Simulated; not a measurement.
**RuC5: one candidate of a structure search**

Aim: relax a trial structure of RuC5 and see where it ends.

Method: DFT PBE, scalar-relativistic, plane waves, PAW.

## Step 1: Starting point

The structure is hexagonal, space group P6/mmm (No. 191). The conventional cell has a = 4.469 Å, b = 4.469 Å, c = 5.072 Å, α = 90.00°, β = 90.00°, γ = 120.00°. Around Ru (site symmetry 6/mmm) lie 8 C at 1.78 to 2.23 Å. C (site symmetry mmm) is surrounded by 2 Ru at 2.23 Å and 4 C at 2.23 Å. C (site symmetry 6mm) is surrounded by 1 C at 1.51 Å and 1 Ru at 1.78 Å.

As a file:

```
CELL_PARAMETERS angstrom
4.46922 0.00000 0.00000
-2.23461 3.87046 0.00000
0.00000 0.00000 5.07229
ATOMIC_POSITIONS crystal
Ru 0.00000 0.00000 0.50000
C 0.50000 0.00000 0.50000
C 0.00000 0.50000 0.50000
C 0.50000 0.50000 0.50000
C 0.00000 0.00000 0.14893
C 0.00000 0.00000 0.85107
```

A structure generator made this guess: random cell by space group and Wyckoff sites (P6/mmm, No. 191). The dimensions are guesses.

## Step 2: A first look at the guess

The input, input.yaml:

```yaml
crystal:
  lattice:
    - [4.46922266, 0.0, 0.0]
    - [-2.23461133, 3.87046036, 0.0]
    - [0.0, 0.0, 5.07228644]
  atoms:
    - { symbol: Ru, position: [0.0, 0.0, 0.5] }
    - { symbol: C, position: [0.5, 0.0, 0.5] }
    - { symbol: C, position: [0.0, 0.5, 0.5] }
    - { symbol: C, position: [0.5, 0.5, 0.5] }
    - { symbol: C, position: [0.0, 0.0, 0.14892696] }
    - { symbol: C, position: [0.0, 0.0, 0.85107304] }
basis:
  ecutwfc: 420
kpoints:
  mp_grid: { grid: [6, 6, 4] }
hamiltonian:
  xc: pbe
scf:
  occupations: { method: gaussian, width: 0.1 }
  lower_state_search: "off"
output:
  forces: true
  stress: true
  eigenvalues: true
```

Command:

```bash
> dft run input.yaml --threads 1 --pin off --max-ram 2560MiB --backend cpu --events-out ev --progress --plain --runs-dir out
```

The log of the run (excerpt; [...] marks lines left out):

```text
Warning: RAYON_NUM_THREADS=1 ignored (pool sized by the plan → 1); use --threads N
[...]
Pseudopotentials: kind: paw
Pseudopotential: Ru, paw, valence charge 16, recommended cutoff 420 eV (normal), Ru.paw
Pseudopotential: C, paw, valence charge 4, recommended cutoff 420 eV (normal), C.paw
Functional definition: PBE
[...]
Crystal: 6 atoms, lattice volume = 87.740 Å³
Basis set: ecut = 420 eV, 1739 PW (Γ), exchange–correlation on 60×60×72 points (8 copies of the dense FFT grid, shifted against one another)
Bands: 24, of which v1, the nominal top of the filled ones, is band 18 counted from 1 (17 counted from 0)
Symmetry: 24 space group operations
Space group: P6/mmm (ITA 191), of the structure as read, at distance tolerance 4.4e-5 Å
[...]
SCF converged after 7 iterations
Free energy (F): -7114.614236 eV
[...]
E sigma→0 (E₀):  -7114.606525 eV
Entropy (-TS):   -0.015421 eV (-2.570 meV/atom)
Fermi energy:    5.253944 eV
[...]
--- Forces (eV/Å), atoms counted from 1 ---
  atom   1  Ru     0.00000000     0.00000000     0.00000000
  atom   2  C     -0.00000000    -0.00000000    -0.00000000
  atom   3  C      0.00000000     0.00000000     0.00000000
  atom   4  C      0.00000000    -0.00000000    -0.00000000
  atom   5  C     -0.00000000     0.00000000   -12.54599114
  atom   6  C      0.00000000     0.00000000    12.54599114
[...]
--- Stress (GPa, compression-positive) ---
      -15.903408       0.000000       0.000000
        0.000000     -15.903408       0.000000
        0.000000       0.000000      18.148918
  P = ⅓ Tr σ = -4.5526 GPa (-45.526 kbar)
--- Band table (eV; the first three rows and the last of 21) ---
[... band rows left out ...]
[...]
```

It took 1.4 s on 1 thread of Intel Xeon 6975P-C (Granite Rapids), shared host; peak memory 0.36 GiB.

From the probe: pressure -4.6 GPa, largest force 12.55 eV/Å, gap on this mesh none (metal). A guess like this is first relaxed loosely on the coarse mesh.

## Step 3: A loose first relaxation

Edit input.yaml of step 2 so:

```diff
@@ -25 +25,6 @@
   eigenvalues: true
+relax:
+  adjacent_minimum: "off"
+  f_tol: 0.04
+  max_steps: 70
+  cell: { stress_tol: 0.4 }
```

Command:

```bash
> dft run input.yaml --threads 1 --pin off --max-ram 2560MiB --backend cpu --events-out ev --progress --plain --runs-dir out
```

The log of the run:

```text
Warning: RAYON_NUM_THREADS=1 ignored (pool sized by the plan → 1); use --threads N
Engine: dft, x86_64-unknown-linux-gnu
[... 4 set-up lines as earlier in the session ...]
  parameter kappa = 0.804
  parameter beta = 0.06672455060314922
  exchange = pbe_x(kappa = kappa, mu = beta*pi^2/3)
  correlation = pbe_c(beta = beta)
Crystal: 6 atoms, lattice volume = 87.740 Å³
Basis set: ecut = 420 eV, 1739 PW (Γ), exchange–correlation on 60×60×72 points (8 copies of the dense FFT grid, shifted against one another)
Bands: 24, of which v1, the nominal top of the filled ones, is band 18 counted from 1 (17 counted from 0)
[... 2 set-up lines as earlier in the session ...]
k-points: 21 of 144
Non-local potential: Ru, projectors of the file, l = 0: 3, l = 1: 2, l = 2: 2, l = 3: 1
Non-local potential: C, projectors of the file, l = 0: 2, l = 1: 2, l = 2: 1
PAW form: soft (Blöchl's): semilocal exchange-correlation on the pseudo side does not see the compensation charge
PAW one-centre angular grid: Ru, 590 points (default); XC on 64 Gauss nodes
PAW one-centre angular grid: C, 110 points (default); XC on 64 Gauss nodes
Initial density: superposition of atomic densities (neutral atoms: chi_scale 0, normalization atom), corrected by the library's trained network
Initial wavefunctions: pseudopotential atomic-orbital guess
Functional: x = pbe(κ = 0.804, μ = 0.2195149727645171), c = pbe(β = 0.06672455060314922)
SCF iter   1: F=—  HF=-7114.671443 eV  |F-HF|=—  |Δ(HF+E_count)|=         —  Δρ=1.81e-2  dr2=4.23e-1  ethr=1.77e-3  ⟨swp⟩=4.5  Hψ=2147  notcnv=0
preconditioner: auto → LDOS  [insulator: Δε(μ)=0.137 eV  Ē_g=7.471 eV  σ=0.100 eV  W_gap=0.61  n_scr=20 (ndim 8)  ℏωp=21.0 eV  f_vac=0.166  D(μ)=2.49/eV (n_scr^D=20)  ε∞_Penn≈8.9  β→1.0]
SCF iter   2: F=—  HF=-7114.678722 eV  |F-HF|=—  |Δ(HF+E_count)|=   7.28e-3  Δρ=1.94e-2  dr2=5.90e-1  ethr=1.17e-3  ⟨swp⟩=2.1  Hψ=997  notcnv=0  defer=18
SCF iter   3: F=—  HF=-7114.615254 eV  |F-HF|=—  |Δ(HF+E_count)|=   6.35e-2  Δρ=2.65e-3  dr2=7.83e-3  ethr=1.17e-3  ⟨swp⟩=2.0  Hψ=768  notcnv=0  defer=18
SCF iter   4: F=—  HF=-7114.614257 eV  |F-HF|=—  |Δ(HF+E_count)|=   9.96e-4  Δρ=8.22e-4  dr2=3.98e-4  ethr=2.18e-5  ⟨swp⟩=2.0  Hψ=869  notcnv=0  defer=12
SCF iter   5: F=—  HF=-7114.614227 eV  |F-HF|=—  |Δ(HF+E_count)|=   3.08e-5  Δρ=2.59e-4  dr2=8.49e-5  ethr=1.10e-6  ⟨swp⟩=2.5  Hψ=861  notcnv=0  defer=11
SCF iter   6: F=—  HF=-7114.614235 eV  |F-HF|=—  |Δ(HF+E_count)|=   8.66e-6  Δρ=2.81e-5  dr2=4.65e-7  ethr=2.36e-7  ⟨swp⟩=2.2  Hψ=610  notcnv=0  defer=11
SCF iter   7: F=-7114.614236 eV  HF=-7114.614236 eV  |F-HF|=2.70e-9  |Δ(HF+E_count)|=   2.98e-7  Δρ=9.31e-6  dr2=4.32e-8  ethr=2.78e-10  ⟨swp⟩=8.1  Hψ=2461  notcnv=0
SCF 1 converged in 7 iterations: F = -7114.614236 eV  dr2 = 4.32e-8
relax step   1: F+E_penalty+E_count = -7114.61423553 eV  Δ(F+E_penalty+E_count) = +0.000e0 eV  max|allowed force component| = 1.255e1 eV/Å  Δτ_max = 0.0000 Å  P = -4.553 GPa  Ω = 87.740 Å³  (7 SCF iters, dr2 threshold 1.00e-7 eV, accepted)
Crystal: 6 atoms, lattice volume = 80.710 Å³
Basis set: ecut = 420 eV, 1571 PW (Γ), exchange–correlation on 60×60×72 points (8 copies of the dense FFT grid, shifted against one another)
Initial density: handed on by an earlier stage of this run
Initial wavefunctions: those handed on with the density
SCF iter   1: F=—  HF=-7117.870458 eV  |F-HF|=—  |Δ(HF+E_count)|=         —  Δρ=4.26e-2  dr2=3.03e0  ethr=3.10e-3  ⟨swp⟩=8.5  Hψ=2733  notcnv=0
preconditioner: auto → LDOS  [metal: Δε(μ)=0.037 eV  Ē_g=8.139 eV  σ=0.100 eV  W_gap=0.21  n_scr=20 (ndim 8)  ℏωp=21.9 eV  f_vac=0.141  D(μ)=4.18/eV (n_scr^D=40)  β→1.0]
SCF iter   2: F=—  HF=-7117.359032 eV  |F-HF|=—  |Δ(HF+E_count)|=   5.11e-1  Δρ=2.01e-2  dr2=2.90e-1  ethr=3.10e-3  ⟨swp⟩=2.0  Hψ=940  notcnv=0  defer=24
SCF iter   3: F=—  HF=-7117.355241 eV  |F-HF|=—  |Δ(HF+E_count)|=   3.79e-3  Δρ=7.11e-3  dr2=7.39e-2  ethr=8.07e-4  ⟨swp⟩=2.2  Hψ=765  notcnv=0  defer=29
SCF iter   4: F=—  HF=-7117.347268 eV  |F-HF|=—  |Δ(HF+E_count)|=   7.97e-3  Δρ=2.43e-3  dr2=5.73e-3  ethr=2.05e-4  ⟨swp⟩=1.9  Hψ=673  notcnv=0  defer=27
SCF iter   5: F=—  HF=-7117.346574 eV  |F-HF|=—  |Δ(HF+E_count)|=   6.94e-4  Δρ=4.92e-4  dr2=1.23e-4  ethr=1.59e-5  ⟨swp⟩=2.2  Hψ=745  notcnv=0  defer=23
SCF iter   6: F=—  HF=-7117.346586 eV  |F-HF|=—  |Δ(HF+E_count)|=   1.18e-5  Δρ=1.84e-4  dr2=3.59e-5  ethr=3.42e-7  ⟨swp⟩=2.0  Hψ=789  notcnv=0  defer=23
SCF iter   7: F=-7117.346586 eV  HF=-7117.346585 eV  |F-HF|=8.97e-8  |Δ(HF+E_count)|=   4.85e-8  Δρ=3.87e-5  dr2=4.83e-7  ethr=1.67e-9  ⟨swp⟩=10.0  Hψ=2655  notcnv=0
the search or the solves at the SCF's close seem to have found levels that the self-consistency loop had missed (the run counts 1). By its estimate they hold under 1e-12 electrons; where the run keeps them, the occupations were computed again with them
SCF 2 converged in 7 iterations: F = -7117.346586 eV  dr2 = 4.83e-7
relax step   2: F+E_penalty+E_count = -7117.34658556 eV  Δ(F+E_penalty+E_count) = -2.732e0 eV  max|allowed force component| = 7.822e0 eV/Å  Δτ_max = 0.0900 Å  P = -4.617 GPa  Ω = 80.710 Å³  energy of the carried Pulay correction = +1.270e-2 eV  (7 SCF iters, dr2 threshold 6.00e-7 eV, accepted)
Crystal: 6 atoms, lattice volume = 73.165 Å³
Basis set: ecut = 420 eV, 1409 PW (Γ), exchange–correlation on 60×60×72 points (8 copies of the dense FFT grid, shifted against one another)
SCF iter   1: F=—  HF=-7118.990547 eV  |F-HF|=—  |Δ(HF+E_count)|=         —  Δρ=7.77e-2  dr2=6.36e0  ethr=3.10e-3  ⟨swp⟩=8.9  Hψ=2767  notcnv=0
preconditioner: auto → LDOS  [metal: Δε(μ)=0.090 eV  Ē_g=9.330 eV  σ=0.100 eV  W_gap=0.42  n_scr=22 (ndim 8)  ℏωp=23.0 eV  f_vac=0.117  D(μ)=2.05/eV (n_scr^D=20)  β→1.0]
SCF iter   2: F=—  HF=-7119.810007 eV  |F-HF|=—  |Δ(HF+E_count)|=   8.19e-1  Δρ=1.55e-1  dr2=4.65e1  ethr=3.10e-3  ⟨swp⟩=3.5  Hψ=1204  notcnv=0  defer=28  recentre
SCF iter   3: F=—  HF=-7117.620691 eV  |F-HF|=—  |Δ(HF+E_count)|=    2.19e0  Δρ=3.97e-2  dr2=2.04e0  ethr=3.10e-3  ⟨swp⟩=3.0  Hψ=1220  notcnv=0  defer=3
SCF iter   4: F=—  HF=-7117.127878 eV  |F-HF|=—  |Δ(HF+E_count)|=   4.93e-1  Δρ=1.23e-2  dr2=2.98e-1  ethr=3.10e-3  ⟨swp⟩=2.0  Hψ=989  notcnv=0  defer=21
SCF iter   5: F=—  HF=-7117.081935 eV  |F-HF|=—  |Δ(HF+E_count)|=   4.59e-2  Δρ=7.60e-3  dr2=1.24e-1  ethr=8.27e-4  ⟨swp⟩=1.0  Hψ=617  notcnv=0  defer=24
SCF iter   6: F=—  HF=-7117.051951 eV  |F-HF|=—  |Δ(HF+E_count)|=   3.00e-2  Δρ=2.90e-3  dr2=1.60e-2  ethr=3.45e-4  ⟨swp⟩=1.9  Hψ=636  notcnv=0  defer=24
SCF iter   7: F=—  HF=-7117.050614 eV  |F-HF|=—  |Δ(HF+E_count)|=   1.34e-3  Δρ=2.17e-3  dr2=9.57e-3  ethr=4.44e-5  ⟨swp⟩=1.0  Hψ=617  notcnv=0  defer=24
SCF iter   8: F=—  HF=-7117.049094 eV  |F-HF|=—  |Δ(HF+E_count)|=   1.52e-3  Δρ=1.28e-3  dr2=3.77e-3  ethr=2.66e-5  ⟨swp⟩=1.0  Hψ=473  notcnv=0  defer=24
SCF iter   9: F=—  HF=-7117.048293 eV  |F-HF|=—  |Δ(HF+E_count)|=   8.01e-4  Δρ=5.70e-4  dr2=7.51e-4  ethr=1.05e-5  ⟨swp⟩=1.6  Hψ=498  notcnv=0  defer=24
SCF iter  10: F=—  HF=-7117.048112 eV  |F-HF|=—  |Δ(HF+E_count)|=   1.81e-4  Δρ=5.14e-5  dr2=1.48e-6  ethr=2.09e-6  ⟨swp⟩=2.0  Hψ=650  notcnv=0  defer=24
SCF iter  11: F=—  HF=-7117.048128 eV  |F-HF|=—  |Δ(HF+E_count)|=   1.64e-5  Δρ=1.99e-5  dr2=4.31e-7  ethr=1.67e-9  ⟨swp⟩=12.4  Hψ=2819  notcnv=0
SCF iter  12: F=-7117.048128 eV  HF=-7117.048128 eV  |F-HF|=1.37e-8  |Δ(HF+E_count)|=   7.88e-8  Δρ=4.14e-6  dr2=1.90e-8  ethr=1.20e-9  ⟨swp⟩=2.8  Hψ=1744  notcnv=0
the search or the solves at the SCF's close seem to have found levels that the self-consistency loop had missed (the run counts 1). By its estimate they hold under 1e-12 electrons; where the run keeps them, the occupations were computed again with them
SCF 3 converged in 12 iterations: F = -7117.048128 eV  dr2 = 1.90e-8
relax step   3: F+E_penalty+E_count = -7117.04812820 eV  Δ(F+E_penalty+E_count) = +2.985e-1 eV  max|allowed force component| = 2.052e1 eV/Å  Δτ_max = 0.1414 Å  P = +21.497 GPa  Ω = 73.165 Å³  energy of the carried Pulay correction = +2.756e-2 eV  (12 SCF iters, dr2 threshold 6.00e-7 eV, rejected (line search))
[... 15 lines left out ...]
relax step   4: F+E_penalty+E_count = -7118.18149973 eV  Δ(F+E_penalty+E_count) = -8.349e-1 eV  max|allowed force component| = 4.037e0 eV/Å  Δτ_max = 0.0456 Å  P = -5.485 GPa  Ω = 80.026 Å³  energy of the carried Pulay correction = +1.399e-2 eV  (11 SCF iters, accepted)
[... 12 lines left out ...]
relax step   5: F+E_penalty+E_count = -7118.54399952 eV  Δ(F+E_penalty+E_count) = -3.625e-1 eV  max|allowed force component| = 2.255e0 eV/Å  Δτ_max = 0.0237 Å  P = -0.630 GPa  Ω = 77.284 Å³  energy of the carried Pulay correction = +1.928e-2 eV  (7 SCF iters, dr2 threshold 6.00e-7 eV, accepted)
[... 12 lines left out ...]
relax step   6: F+E_penalty+E_count = -7118.59946018 eV  Δ(F+E_penalty+E_count) = -5.546e-2 eV  max|allowed force component| = 7.002e-2 eV/Å  Δτ_max = 0.0195 Å  P = +0.417 GPa  Ω = 77.358 Å³  energy of the carried Pulay correction = +1.913e-2 eV  (7 SCF iters, dr2 threshold 6.00e-7 eV, accepted)
[... 9 lines left out ...]
relax step   7: F+E_penalty+E_count = -7118.59969133 eV  Δ(F+E_penalty+E_count) = -2.311e-4 eV  max|allowed force component| = 1.224e-2 eV/Å  Δτ_max = 0.0005 Å  P = +0.071 GPa  Ω = 77.519 Å³  energy of the carried Pulay correction = +1.882e-2 eV  (5 SCF iters, dr2 threshold 6.00e-7 eV, accepted)
Basis set: ecut = 420 eV, 1507 PW (Γ), exchange–correlation on 60×60×80 points (8 copies of the dense FFT grid, shifted against one another)
Initial wavefunctions: pseudopotential atomic-orbital guess (no wavefunctions were taken with the density)
iter 1 solved again at ethr=1.69e-7 eV; its pass at ethr=3.10e-3 eV (dr2=6.07e-5 eV) is discarded
SCF iter   1: F=—  HF=-7118.597463 eV  |F-HF|=—  |Δ(HF+E_count)|=         —  Δρ=5.44e-4  dr2=3.36e-5  ethr=1.69e-7  ⟨swp⟩=3.9  Hψ=3881  notcnv=0
preconditioner: auto → LDOS  [metal: Δε(μ)=0.030 eV  Ē_g=8.391 eV  σ=0.100 eV  W_gap=0.17  n_scr=22 (ndim 8)  ℏωp=22.3 eV  f_vac=0.143  D(μ)=4.41/eV (n_scr^D=40)  β→1.0]
SCF iter   2: F=—  HF=-7118.597676 eV  |F-HF|=—  |Δ(HF+E_count)|=   2.13e-4  Δρ=6.67e-5  dr2=1.74e-6  ethr=9.33e-8  ⟨swp⟩=2.2  Hψ=832  notcnv=0
SCF iter   3: F=—  HF=-7118.597673 eV  |F-HF|=—  |Δ(HF+E_count)|=   2.50e-6  Δρ=2.40e-5  dr2=4.82e-7  ethr=4.83e-9  ⟨swp⟩=2.0  Hψ=818  notcnv=0
SCF iter   4: F=—  HF=-7118.597673 eV  |F-HF|=—  |Δ(HF+E_count)|=   2.27e-8  Δρ=8.24e-6  dr2=3.15e-8  ethr=1.34e-9  ⟨swp⟩=2.3  Hψ=719  notcnv=0
SCF iter   5: F=—  HF=-7118.597673 eV  |F-HF|=—  |Δ(HF+E_count)|=   4.07e-9  Δρ=2.53e-6  dr2=7.79e-9  ethr=1.07e-11  ⟨swp⟩=5.8  Hψ=2111  notcnv=0
SCF iter   6: F=-7118.597673 eV  HF=-7118.597673 eV  |F-HF|=3.06e-10  |Δ(HF+E_count)|=  3.64e-11  Δρ=6.86e-7  dr2=4.13e-10  ethr=1.07e-11  ⟨swp⟩=4.0  Hψ=1546  notcnv=0
SCF 8 converged in 6 iterations: F = -7118.597673 eV  dr2 = 4.13e-10
relax step   8: F+E_penalty+E_count = -7118.59767304 eV  Δ(F+E_penalty+E_count) = +2.018e-3 eV  max|allowed force component| = 1.060e-2 eV/Å  Δτ_max = 0.0000 Å  P = +0.015 GPa  Ω = 77.519 Å³  stress off target by 3.82e-1 GPa  SCF on the basis re-selected at this cell (its energy is not comparable with the rows above)  (6 SCF iters)
basis re-selected at this cell: Δ(F+E_penalty+E_count) = +2.018e-3 eV, ΔP = -0.056 GPa vs the last step (what re-selecting the basis moved, of the pressure what is left beyond the Pulay correction that the steps carried, after the strain that the cell walked since its last selection, with what the two solves' SCF thresholds leave and, on support functions, any second-order correction that the steps lacked; it is no measure of the basis error at this ecutwfc). The dense FFT grid was sized anew with the basis: this SCF ran on 30×30×40 points, the steps before it on 30×30×36, so part of this shift can come from that change (see relax.cell in the input reference). This SCF's stress stands 3.82e-1 GPa from its target on what of the cell is left free (relax.cell.stress_tol is 4.00e-1 GPa) and its largest allowed force component is 1.06e-2 eV/Å (relax.f_tol is 4.00e-2 eV/Å): within both
SCF converged after 6 iterations
Free energy (F): -7118.597673 eV
Harris-Foulkes:  -7118.597673 eV  (|F-HF|=3.06e-10)
Internal energy: -7118.575608 eV  (E = F + TS)
E sigma→0 (E₀):  -7118.586641 eV
Entropy (-TS):   -0.022065 eV (-3.677 meV/atom)
Fermi energy:    6.120956 eV
--- Per-component energies (eV) ---
  E_band       = -364.407323
  E_kinetic    = 925.692190
  E_local      = -3692.380635  (includes V_loc(G=0)·N_el)
  E_nonlocal   = 479.071218
  E_hartree    = 1346.635002
  E_xc         = -421.417183
  E_vxc        = -524.186155  (∫ρ·V_xc dr)
  E_paw        = -3950.209616  (= ΣΔE_a)
  E_vpaw       = -245.873292  (= ΣTr[D̂ρ^β])
  E_aug_tail   = -0.000173  (compensation charges beyond the density's cutoff)
  E_ewald      = -1805.966410
  E_smearing   = -0.022065  (= −TS)
  E_closure    = 0.000000  (closes the sum)
  Σ components = -7118.597673   (vs F -7118.597673, Δ=0.00e0)
--- Forces (eV/Å), atoms counted from 1 ---
  atom   1  Ru     0.00000000    -0.00000000     0.00000000
  atom   2  C      0.00000000     0.00000000     0.00000000
  atom   3  C      0.00000000    -0.00000000     0.00000000
  atom   4  C     -0.00000000    -0.00000000     0.00000000
  atom   5  C     -0.00000000     0.00000000     0.01060316
  atom   6  C      0.00000000    -0.00000000    -0.01060316
  max |Σ_I F_I| component: 1.73e-18 eV/Å
--- Stress (GPa, compression-positive) ---
       -0.167756      -0.000000      -0.000000
       -0.000000      -0.167756      -0.000000
       -0.000000      -0.000000       0.381802
  P = ⅓ Tr σ = 0.0154 GPa (0.154 kbar)
--- Band table (eV; the first three rows and the last of 21) ---
  k-point 0: bands = ["-68.3934", "-38.5646", "-38.5646", "-38.0993", "-9.5820", "-6.2204", "-3.2665", "-3.2665", "-1.3974", "0.0990", "0.7874", "1.6491", "1.6491", "2.9555", "2.9555", "4.2937", "5.5648", "5.5648", "7.2450", "7.2450", "7.7415", "7.7415", "9.2132", "10.0941"]
  k-point 1: bands = ["-68.3934", "-38.5646", "-38.5646", "-38.0993", "-9.5681", "-6.2056", "-3.2658", "-3.2658", "-1.3968", "-0.4336", "1.0674", "1.6751", "1.6751", "2.7693", "2.7693", "4.9563", "5.9241", "5.9241", "7.2286", "7.2286", "7.7436", "7.7436", "8.8032", "10.0942"]
  k-point 2: bands = ["-68.3934", "-38.5646", "-38.5646", "-38.0994", "-9.5541", "-6.1903", "-3.2650", "-3.2650", "-1.3963", "-0.7773", "1.1729", "1.7069", "1.7069", "2.6033", "2.6033", "5.8207", "6.2828", "6.2828", "7.2114", "7.2114", "7.7456", "7.7456", "8.1608", "10.0938"]
  k-point 20: bands = ["-68.3935", "-38.5674", "-38.5674", "-38.0978", "-6.7996", "-6.7996", "-6.0237", "-4.3086", "-0.6520", "-0.2247", "-0.2247", "0.8164", "0.8164", "3.9279", "4.3240", "5.7197", "5.7197", "6.7819", "6.7819", "7.0523", "7.0523", "7.7425", "10.2657", "10.5535"]
--- Relaxed structure (7 steps of the walk, 6 accepted, 1 SCFs on fresh bases) ---
  F+E_penalty+E_count = -7118.59767304 eV   max|allowed force component| = 1.060e-2 eV/Å   (the final SCF, on the basis selected at the relaxed cell)
  cell:  # Å, volume = 77.5195 Å³
    - [4.051062147509242, -3.548726744832704e-34, 1.6142040630369088e-35]
    - [-2.025531073754621, 3.508322732052547, -1.1990635835374618e-34]
    - [-7.328080072869521e-35, -7.32808007286952e-35, 5.454341137585277]
  atoms:
    - { symbol: Ru, position: [-1.0325764222212872e-33, 6.349546637709584e-36, 0.5] }
    - { symbol: C, position: [0.5, 2.2029039355319006e-36, 0.5] }
    - { symbol: C, position: [1.4266565970471205e-35, 0.5, 0.5] }
    - { symbol: C, position: [0.5, 0.5, 0.5] }
    - { symbol: C, position: [-5.4828495059950084e-33, -7.1270421443679e-36, 0.11355159313545334] }
    - { symbol: C, position: [-5.392516513200752e-33, 1.1662432599874747e-36, 0.8864484068645465] }
```

Wall time 15 s (1 thread of Intel Xeon 6975P-C (Granite Rapids), shared host); peak memory 0.39 GiB.

Relaxation path:

```csv
step,energy from step 1 (eV/cell),largest force component (eV/Å),pressure (GPa),volume (Å³)
1,0.0000,12.5460,-4.55,87.74
2,-2.7323,7.8220,-4.62,80.71
3,-2.4339,20.5180,21.50,73.16
4,-3.5673,4.0375,-5.49,80.03
5,-3.9298,2.2548,-0.63,77.28
6,-3.9852,0.0700,0.42,77.36
7,-3.9855,0.0122,0.07,77.52
8,-3.9834,0.0106,0.02,77.52
```

Step 1 is the start. Step 8 repeats the geometry before it on a plane-wave basis chosen anew for that cell, so its energy need not be comparable with the rows above. Step 3 was tried and not accepted.

|  | before | after | change |
| --- | --- | --- | --- |
| a (Å) | 4.469 | 4.051 | -9.4 % |
| b (Å) | 4.469 | 4.051 | -9.4 % |
| c (Å) | 5.072 | 5.454 | +7.5 % |
| volume (Å³/atom) | 14.62 | 12.92 | -11.6 % |
| shortest distance (Å) | 1.511 | 1.239 | -18.0 % |
| space group (0.01 Å) | P6/mmm | P6/mmm | same |

Forces and stress were held to the start's 24 operations: a distortion of lower symmetry was not tested.

## Step 4: Spin check on a coarse mesh

The input, input.yaml:

```yaml
crystal:
  lattice:
    - [4.0510621475, 0.0, 0.0]
    - [-2.0255310738, 3.5083227321, 0.0]
    - [0.0, 0.0, 5.4543411376]
  atoms:
    - { symbol: Ru, position: [0.0, 0.0, 0.5], spin: 1.0 }
    - { symbol: C, position: [0.5, 0.0, 0.5] }
    - { symbol: C, position: [0.0, 0.5, 0.5] }
    - { symbol: C, position: [0.5, 0.5, 0.5] }
    - { symbol: C, position: [0.0, 0.0, 0.1135515931] }
    - { symbol: C, position: [0.0, 0.0, 0.8864484069] }
basis:
  ecutwfc: 420
kpoints:
  mp_grid: { grid: [6, 6, 4] }
hamiltonian:
  xc: pbe
scf:
  occupations: { method: gaussian, width: 0.1 }
  lower_state_search: "off"
output:
  forces: true
  stress: true
  eigenvalues: true
  populations: true
magnetization:
  spin_polarized: true
```

Command:

```bash
> dft run input.yaml --threads 1 --pin off --max-ram 2560MiB --backend cpu --events-out ev --progress --plain --runs-dir out
```

The log of the run (excerpt; [...] marks lines left out):

```text
[...]
SCF converged after 19 iterations
Magnetization: -0.0000 μB (18.0000 up, 18.0000 down)
Absolute magnetization: 0.0000 μB (∫|ρ↑−ρ↓|, with the PAW one-centre terms)
Spin contamination: 0.0000 ħ² per cell (⟨S²⟩ above its minimum at these occupations)
[...]
       -0.000000      -0.000000       0.381906
  P = ⅓ Tr σ = 0.0154 GPa (0.154 kbar)
--- Band table (eV; the first three rows and the last of 42) ---
[... band rows left out ...]
[...]
--- Löwdin populations: 6 sites ---
  site symbol       q [e]    m [muB]
     0     Ru     15.0807     0.0000
     1      C      4.0616    -0.0000
     2      C      4.0616    -0.0000
     3      C      4.0616    -0.0000
     4      C      4.2666    -0.0000
     5      C      4.2666    -0.0000
  spilling = 0.005590 (of n_electrons = 36.000000)
```

Wall time 5.1 s (1 thread of Intel Xeon 6975P-C (Granite Rapids), shared host); peak memory 0.4 GiB.

Site by site:

```csv
atom,Löwdin electrons
Ru1,15.08
C2,4.06
C3,4.06
C4,4.06
C5,4.27
C6,4.27
```

The Löwdin counts miss 0.20 of the 36 electrons, which the atomic orbitals do not span, so they are no charges.

The same cell is solved with trial moments on Ru. The largest site moment that stays is 0.00 μB and the cell's total 0.00 μB. The workflow keeps spin only above 0.25 μB on a site, so the next run goes without spin.

(Part 1 of 2 ends here.)
